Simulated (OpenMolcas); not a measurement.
**F, step by step**

We compute a series of 9 runs (ROHF/cc-pVDZ, CASSCF(7,4)/cc-pVDZ, CASPT2(7,4)/cc-pVDZ, CASPT2[IPEA 0](7,4)/cc-pVDZ, SC-NEVPT2(7,4)/cc-pVDZ, PC-NEVPT2(7,4)/cc-pVDZ, MC-PDFT[tPBE](7,4)/cc-pVDZ, MC-PDFT[ftPBE](7,4)/cc-pVDZ, and more) of F. 

The results are computed with OpenMolcas 26.06.

106 further runs of the same task are left out: 106 set aside as unsound or not needed.

### Step 1. The energy at ROHF/cc-pVDZ (run 1)

step1.inp

```
&GATEWAY
BasLib
$CurrDir
Coord
1
angstrom
F        0.000000       0.000000       0.000000
Basis
cc-pVDZ
Group
NoSym
&SEWARD
&SCF
UHF
Spin
2
PrOrbitals
1 2
&RASSCF
FileOrb
$Project.UnaOrb
Spin
2
Nactel
1 0 0
Inactive
4
Ras2
1
OutOrbitals
Canonical
OrbListing
Nothing
```

The basis set cc-pVDZ is read from a file made from the Basis Set Exchange's data (not shown).

Run with:

```console
$ export MOLCAS_MEM=1860
$ pymolcas step1.inp > step1.log
```

What it wrote:

```text
--- Start Module: gateway ---
[...]
--- Stop Module: gateway /rc=_RC_ALL_IS_WELL_ ---
[...]
      Basis functions           14
[...]
--- Start Module: scf ---
[...]
       Convergence after   9 Iterations
[...]
::    Total SCF energy                                -99.3752403031
[...]
      Total spin, S                                     0.5010024338
[...]
--- Stop Module: scf /rc=_RC_ALL_IS_WELL_ ---
--- Start Module: rasscf ---
[...]
      Number of active orbitals                  1
[...]
      Spin quantum number                      0.5
[...]
      Active orbitals                            1
[...]
      Number of CSFs                             1
[...]
      Number of root(s) required                 1
[...]
      Convergence after  5 iterations
[...]
      printout of CI-coefficients larger than  0.05 for root  1
      energy=     -99.371862
      conf/sym  1     Coeff  Weight
             1  u   1.00000 1.00000
      Natural orbitals and occupation numbers for root  1
      sym 1:   1.000000
      ************************************************************************************************************************
      *                                                    Final results                                                     *
[...]
::    RASSCF root number  1 Total energy:    -99.37186194
[...]
      Total electronic charge=    9.000000
      Total            charge=    0.000000
[...]
      Dipole Moment (debye):
      Origin of the operator (angstrom)=    0.0000    0.0000    0.0000
                   X=  1.7344E-16               Y= -4.2444E-17               Z=  1.4845E-16           Total=  2.3221E-16
      Quadrupole Moment (debye*angstrom):
[...]
--- Stop Module: rasscf /rc=_RC_ALL_IS_WELL_ ---
[...]
```

Run time: 3 s. Hardware: 1 thread of AMD EPYC 7R43 (Zen 3), shared host; peak memory 0.37 GiB.

### Step 2. The F atom: the energy at CASSCF(7,4)/cc-pVDZ (run 2)

step2.inp

```
* F CASSCF
&GATEWAY
BASLIB=$CurrDir
COORD
1
angstrom
F        0.000000       0.000000       0.000000
BASIS=cc-pVDZ
GROUP=NoSym
&SEWARD
&RASSCF
FILEORB=$CurrDir/step1.RasOrb
SPIN=2
NACTEL=7 0 0
INACTIVE=1
RAS2=4
ORBLISTING=Nothing
```

The basis set cc-pVDZ is read from a file made from the Basis Set Exchange's data (not shown).

Run the same way, it converges to -99.37186 Eh (log not shown).

Runs 3 to 5 aren't shown in full; the table further down has their settings and results.

### Step 3. The F atom: a single-point energy at PC-NEVPT2(7,4)/cc-pVDZ (run 6)

step6.inp

```
&GATEWAY
BasLib
$CurrDir
Coord
1
angstrom
F        0.000000       0.000000       0.000000
Basis
cc-pVDZ
Group
NoSym
&SEWARD
&RASSCF
FileOrb
$CurrDir/step2.RasOrb
Spin
2
Nactel
7 0 0
Inactive
1
Ras2
4
OrbListing
Nothing
&CASPT2
PC-NEVPT2
Frozen
1
```

The basis set cc-pVDZ is read from a file made from the Basis Set Exchange's data (not shown).

Run the same way, it converges to -99.50013 Eh (log not shown).

Runs 7 to 8 aren't shown in full; the table further down has their settings and results.

### Step 4. The F atom: a single-point energy at MRCI(7,4)/cc-pVDZ (run 9)

step9.inp

```
* F MRCI

&GATEWAY
  BasLib = $CurrDir
  Coord
  1
  angstrom
  F        0.000000       0.000000       0.000000
  Basis = cc-pVDZ
  Group = NoSym

&SEWARD

&RASSCF
  FileOrb = $CurrDir/step2.RasOrb
  Spin = 2
  Nactel = 7 0 0
  Inactive = 1
  Ras2 = 4
  OrbListing = Nothing

&MOTRA
  LumOrb
  Frozen = 1

&GUGA
  Electrons = 7
  Spin = 2
  Inactive = 0
  Active = 4
  CIAll = 1

&MRCI
  SDCI
```

The basis set cc-pVDZ is read from a file made from the Basis Set Exchange's data (not shown).

Run the same way, it converges to -99.52370 Eh (log not shown).

### Step 5. Overview of the runs

```tsv
run	level	active rule	inactive	energy (Eh)	dipole moment (D) of the reference	wall time
1	ROHF/cc-pVDZ	–	–	-99.371862	0.00	3 s
2	CASSCF(7,4)/cc-pVDZ	full valence	1	-99.371862	0.00	2.1 s
3	CASPT2(7,4)/cc-pVDZ	full valence	1	-99.518267	0.00	2.3 s
4	CASPT2[IPEA 0](7,4)/cc-pVDZ	full valence	1	-99.520017	0.00	2.3 s
5	SC-NEVPT2(7,4)/cc-pVDZ	full valence	1	-99.499851	0.00	2.3 s
6	PC-NEVPT2(7,4)/cc-pVDZ	full valence	1	-99.500125	0.00	2.3 s
7	MC-PDFT[tPBE](7,4)/cc-pVDZ	full valence	1	-99.615401	0.00	2.4 s
8	MC-PDFT[ftPBE](7,4)/cc-pVDZ	full valence	1	-99.646141	0.00	2.5 s
9	MRCI(7,4)/cc-pVDZ	full valence	1	-99.523704	0.00	2.4 s
```

### Step 6. Outcome

```
                                     quantity         value
                  F atom, run 9: total energy  -99.52370 Eh
F atom, run 9: dipole moment (CASSCF density)        0.00 D
```

In words: Below the ROHF energy at the same shape and in the same basis (cc-pVDZ): CASSCF(7,4) +0.0 mEh; CASPT2(7,4) -146.4 mEh; CASPT2[IPEA 0](7,4) -148.2 mEh; SC-NEVPT2(7,4) -128.0 mEh; PC-NEVPT2(7,4) -128.3 mEh; MRCI(7,4) -151.8 mEh. Active-space methods hold only the correlation inside their space unless a perturbation or CI step follows. All runs together took 22 s, the longest 3 s.
